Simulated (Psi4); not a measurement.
**C2F6 (SMILES FC(F)(F)C(F)(F)F) at PBE0/6-31G(d) (spherical functions)**

What is the energy change on altering one bond length of C2F6 at PBE0/6-31G* (spherical functions)? 

The results are computed with Psi4 1.11.

1 further run of the same task is left out (it didn't finish).

## Step 1: Starting point

C2F6: 8 atoms, total charge 0, spin state singlet. SMILES: `FC(F)(F)C(F)(F)F`. Geometry: relaxed at PBE0-D4/def2-TZVP.

Bond lengths: F1–C2 1.325 Å, C2–F3 1.325 Å, C2–F4 1.325 Å, C2–C5 1.549 Å, C5–F6 1.325 Å, C5–F7 1.325 Å, C5–F8 1.325 Å. Some angles: F1–C2–F3 109.1°, F1–C2–F4 109.1°, F1–C2–C5 109.8°, F3–C2–F4 109.1°, F3–C2–C5 109.8°, F4–C2–C5 109.8°, C2–C5–F6 109.8°, C2–C5–F7 109.8°, C2–C5–F8 109.8°, F6–C5–F7 109.1°.

## Step 2: Energy and forces at PBE0/6-31G(d) (spherical functions)

The input, calc.in:

```
memory 2200 MB

molecule {
  0 1
  F
  C 1 1.325084
  F 2 1.32509 1 109.13652
  F 2 1.325058 1 109.13688 3 119.19067
  C 2 1.549152 4 109.80657 1 -120.4058
  F 5 1.325081 2 109.80115 4 -179.72635
  F 5 1.325069 6 109.13764 2 -120.40489
  F 5 1.325074 7 109.13672 6 119.18999
  symmetry c1
  no_reorient
  no_com
}

set {
  basis                6-31G*
  reference            rks
  puream               true
  e_convergence        1e-09
  d_convergence        1e-08
  scf_type             pk
  dft_radial_points    99
  dft_spherical_points 590
}

result, w = gradient('pbe0', return_wfn=True)
oeprop(w, 'LOWDIN_CHARGES', 'QUADRUPOLE', 'DIPOLE')
```

Started as:

```console
$ psi4 -n 1 calc.in calc.out
```

calc.out:

```text
[...]
  Running in c1 symmetry.
[...]
  Nuclear repulsion =  464.042403144089917
[...]
  Multiplicity = 1
[...]
  Nalpha       = 33
  Nbeta        = 33
[...]
    Number of basis functions: 112
[...]
   @RKS iter   1:  -674.52293212395693   -7.18828e-02   5.10714e-03 DIIS/ADIIS
[...]
   @RKS iter  10:  -674.62093662921052   -9.09495e-13   5.78779e-10 DIIS
[...]
    Orbital Energies [Eh]
    ---------------------
    Doubly Occupied:
       1A    -24.837762     2A    -24.837759     3A    -24.837742
       4A    -24.837739     5A    -24.837707     6A    -24.837704
       7A    -10.505895     8A    -10.505743     9A     -1.390609
      10A     -1.366639    11A     -1.291352    12A     -1.291347
      13A     -1.280766    14A     -1.280761    15A     -0.816646
      16A     -0.720250    17A     -0.667991    18A     -0.650899
      19A     -0.650897    20A     -0.620849    21A     -0.620848
      22A     -0.523401    23A     -0.510189    24A     -0.510188
      25A     -0.499312    26A     -0.499312    27A     -0.479185
      28A     -0.479183    29A     -0.455101    30A     -0.455099
      31A     -0.448052    32A     -0.441200    33A     -0.395455
[...]
  @RKS Final Energy:  -674.62093662921052
   => Energetics <=
    Nuclear Repulsion Energy =            464.0424031440899171
    One-Electron Energy =               -1861.0893922685072539
    Two-Electron Energy =                 777.8352251022118935
    DFT Exchange-Correlation Energy =     -55.4091726070049049
    Empirical Dispersion Energy =           0.0000000000000000
    VV10 Nonlocal Energy =                  0.0000000000000000
    Total Energy =                       -674.6209366292105187
[...]
  -Total Gradient:
     Atom            X                  Y                   Z
    ------   -----------------  -----------------  -----------------
       1        0.000640535516    -0.000352840668     0.005105950032
       2        0.007312043499    -0.004267919372    -0.003039830114
       3        0.000621689642     0.004707730691    -0.002036680057
       4       -0.003809744648    -0.002866393640    -0.002028034562
       5       -0.007298696666     0.004284210650     0.003054815016
       6        0.003801432662     0.002862804411     0.002014957608
       7       -0.000642951327     0.000348789667    -0.005113939108
       8       -0.000623780172    -0.004715923795     0.002045473598
[...]
 Multipole Moments:
 ------------------------------------------------------------------------------------
     Multipole            Electronic (a.u.)      Nuclear  (a.u.)        Total (a.u.)
 ------------------------------------------------------------------------------------
 L = 1.  Multiply by 2.5417464519 to convert [e a0] to [Debye]
 Dipole X            :          0.0000431            0.0000161            0.0000592
 Dipole Y            :          0.0000525            0.0000193            0.0000718
 Dipole Z            :          0.0000394            0.0000120            0.0000514
 Magnitude           :                                                    0.0001063
 L = 2.  Multiply by 1.3450342976 to convert [e a0^2] to [Debye ang]
 Quadrupole XX       :       -288.0703565          258.2018245          -29.8685320
 Quadrupole XY       :         63.5614875          -63.5666093           -0.0051219
[...]
```

Run time: 32 s. Hardware: 1 thread of Intel Xeon Platinum 8375C at 2.90GHz (Ice Lake), shared host; peak memory 0.83 GiB.

## Step 3: The distorted shape, same level

The input, input.json:

```json
{
 "schema_name": "qcschema_input",
 "schema_version": 1,
 "molecule": {
  "schema_name": "qcschema_molecule",
  "schema_version": 2,
  "symbols": ["F", "C", "F", "F", "C", "F", "F", "F"],
  "geometry": [2.18757909, -0.43009033, 2.88214037, 1.42617064, 0.26903275, 0.60141101, 3.1900788, 1.70254119, -0.44929561, 0.90434733, -2.79038849, -1.51408637, -1.07832119, 1.77055244, 0.80890294, -0.72745574, 3.81599199, 2.21007817, -1.84556889, 2.46017019, -1.47273349, -2.83922469, 0.34093683, 1.86983298],
  "molecular_charge": 0,
  "molecular_multiplicity": 1,
  "fix_symmetry": "c1"
 },
 "driver": "gradient",
 "model": {
  "method": "pbe0",
  "basis": "6-31G*"
 },
 "keywords": {
  "puream": true,
  "e_convergence": 1e-09,
  "d_convergence": 1e-08,
  "scf_type": "pk",
  "dft_radial_points": 99,
  "dft_spherical_points": 590,
  "scf_properties": ["QUADRUPOLE", "LOWDIN_CHARGES", "MULLIKEN_CHARGES"]
 }
}
```

Started as:

```console
$ psi4 --qcschema input.json -n 1 --memory 2200MB
```

stdout:

```text
[...]
  Running in c1 symmetry.
[...]
  Nuclear repulsion =  440.564125375084018
[...]
  Multiplicity = 1
[...]
  Nalpha       = 33
  Nbeta        = 33
[...]
    Number of basis functions: 112
[...]
   @RKS iter   1:  -674.30682843571617   -3.61159e-01   6.39975e-03 DIIS/ADIIS
[...]
   @RKS iter  13:  -674.50582036091407   -1.92131e-11   4.04487e-09 DIIS
[...]
    Orbital Energies [Eh]
    ---------------------
    Doubly Occupied:
       1A    -24.888655     2A    -24.888623     3A    -24.863963
       4A    -24.851375     5A    -24.851292     6A    -24.739647
       7A    -10.537951     8A    -10.536948     9A     -1.404265
      10A     -1.381607    11A     -1.325468    12A     -1.306476
      13A     -1.298310    14A     -1.110020    15A     -0.841692
      16A     -0.737835    17A     -0.679535    18A     -0.668367
      19A     -0.658902    20A     -0.637114    21A     -0.597125
      22A     -0.547893    23A     -0.525060    24A     -0.518543
      25A     -0.518399    26A     -0.500640    27A     -0.486297
      28A     -0.476689    29A     -0.459540    30A     -0.452100
      31A     -0.387751    32A     -0.360923    33A     -0.360685
[...]
  @RKS Final Energy:  -674.50582036091407
   => Energetics <=
    Nuclear Repulsion Energy =            440.5641253750840178
    One-Electron Energy =               -1813.9792108207434467
    Two-Electron Energy =                 754.1530288349946431
    DFT Exchange-Correlation Energy =     -55.2437637502493715
    Empirical Dispersion Energy =           0.0000000000000000
    VV10 Nonlocal Energy =                  0.0000000000000000
    Total Energy =                       -674.5058203609140719
[...]
 Multipole Moments:
 ------------------------------------------------------------------------------------
     Multipole            Electronic (a.u.)      Nuclear  (a.u.)        Total (a.u.)
 ------------------------------------------------------------------------------------
 L = 1.  Multiply by 2.5417464519 to convert [e a0] to [Debye]
 Dipole X            :          0.1087201            0.0150893            0.1238094
 Dipole Y            :          0.7316273            0.0885249            0.8201522
 Dipole Z            :          0.5009794            0.0612112            0.5621906
 Magnitude           :                                                    1.0020163
 L = 2.  Multiply by 1.3450342976 to convert [e a0^2] to [Debye ang]
 Quadrupole XX       :       -296.6401886          267.6791269          -28.9610617
 Quadrupole XY       :         75.2772461          -74.7430669            0.5341792
[...]
  Mulliken Charges: (a.u.)
   Center  Symbol    Alpha    Beta     Spin     Total
       1     F     4.61122  4.61122  0.00000 -0.22245
       2     C     2.65109  2.65109  0.00000  0.69783
       3     F     4.61123  4.61123  0.00000 -0.22246
       4     F     4.66991  4.66991  0.00000 -0.33981
       5     C     2.55423  2.55423  0.00000  0.89154
       6     F     4.63467  4.63467  0.00000 -0.26934
       7     F     4.63380  4.63380  0.00000 -0.26761
       8     F     4.63385  4.63385  0.00000 -0.26770
   Total alpha = 33.00000, Total beta = 33.00000, Total charge =  0.00000
[...]
  -Total Gradient:
     Atom            X                  Y                   Z
    ------   -----------------  -----------------  -----------------
       1        0.009154415901     0.009024759014     0.030645877611
       2       -0.016479574177     0.026383866484     0.011919549826
       3        0.018031304162     0.027908581998     0.001186974072
       4       -0.013265699292    -0.083703010621    -0.057579740817
       5        0.015728267392     0.020636891034     0.017924818197
       6       -0.007354274891     0.001136313563    -0.001485597619
       7       -0.003163347120    -0.001281990332    -0.000412102408
       8       -0.002654265951    -0.000100146373    -0.002203928049
[...]
```

The result, in JSON:

```text
{
 "driver": "gradient",
 "model": {
  "method": "pbe0",
  "basis": "6-31G*"
 },
 "success": true,
 "return_result": [0.009154415900988963, 0.00902475901440955, 0.03064587761074966, -0.016479574177390807, 0.026383866484410545, 0.011919549826173714, 0.01803130416209775, 0.02790858199844476, 0.0011869740716341504, -0.013265699291882314, -0.08370301062094954, -0.0575797408173365, 0.01572826739154297, 0.020636891033955232, 0.017924818197140212, -0.007354274890616255, 0.0011363135625498955, -0.0014855976191293918, -0.00316334711989133, -0.001281990331755703, -0.00041210240751532456, -0.002654265950676249, -0.0001001463727923757, -0.0022039280486293444],
 "properties": {
  "calcinfo_nbasis": 112,
  "calcinfo_nmo": 112,
  "calcinfo_nalpha": 33,
  "calcinfo_nbeta": 33,
  "calcinfo_natom": 8,
  "nuclear_repulsion_energy": 440.564125375084,
  "return_energy": -674.5058203609141,
  "return_gradient": [0.009154415900988963, 0.00902475901440955, 0.03064587761074966, -0.016479574177390807, 0.026383866484410545, 0.011919549826173714, 0.01803130416209775, 0.02790858199844476, 0.0011869740716341504, -0.013265699291882314, -0.08370301062094954, -0.0575797408173365, 0.01572826739154297, 0.020636891033955232, 0.017924818197140212, -0.007354274890616255, 0.0011363135625498955, -0.0014855976191293918, -0.00316334711989133, -0.001281990331755703, -0.00041210240751532456, -0.002654265950676249, -0.0001001463727923757, -0.0022039280486293444],
  "scf_one_electron_energy": -1813.9792108207434,
  "scf_two_electron_energy": 754.1530288349946,
  "scf_xc_energy": -55.24376375024937,
  "scf_dipole_moment": [0.12380941301112469, 0.8201522367048315, 0.5621905802416296],
  "scf_total_energy": -674.5058203609141,
  "scf_total_gradient": [0.009154415900988963, 0.00902475901440955, 0.03064587761074966, -0.016479574177390807, 0.026383866484410545, 0.011919549826173714, 0.01803130416209775, 0.02790858199844476, 0.0011869740716341504, -0.013265699291882314, -0.08370301062094954, -0.0575797408173365, 0.01572826739154297, 0.020636891033955232, 0.017924818197140212, -0.007354274890616255, 0.0011363135625498955, -0.0014855976191293918, -0.00316334711989133, -0.001281990331755703, -0.00041210240751532456, -0.002654265950676249, -0.0001001463727923757, -0.0022039280486293444],
  "scf_iterations": 13
 }
}
```

Run time: 35 s. Hardware: 1 thread of Intel Xeon Platinum 8375C at 2.90GHz (Ice Lake), shared host; peak memory 0.91 GiB.

## Step 4: Outcome

Level: PBE0/6-31G* (spherical functions).

| quantity | value |
| --- | --- |
| first shape: total energy | -674.62094 Eh |
| first shape: dipole moment | 0.00 D |
| first shape: HOMO energy | -10.76 eV |
| first shape: LUMO energy | 2.98 eV |
| first shape: HOMO–LUMO gap | 13.74 eV |
| first shape: largest force on an atom | 0.463 eV/Å |
| distorted shape: total energy | -674.50582 Eh |
| distorted shape: dipole moment | 2.55 D |
| distorted shape: HOMO energy | -9.81 eV |
| distorted shape: LUMO energy | -3.38 eV |
| distorted shape: HOMO–LUMO gap | 6.43 eV |
| distorted shape: largest force on an atom | 5.269 eV/Å |
| energy change with the C2–F4 bond stretched from 1.325 to 1.988 Å | 3.132 eV |

In words: With the C2–F4 bond stretched from 1.325 to 1.988 Å the energy rises by 3.13 eV (302 kJ/mol). The first shape isn't relaxed at this level, so the change isn't measured from a minimum. The largest force (first shape) is 0.46 eV/Å: the shape isn't a stationary point for this species at this level.
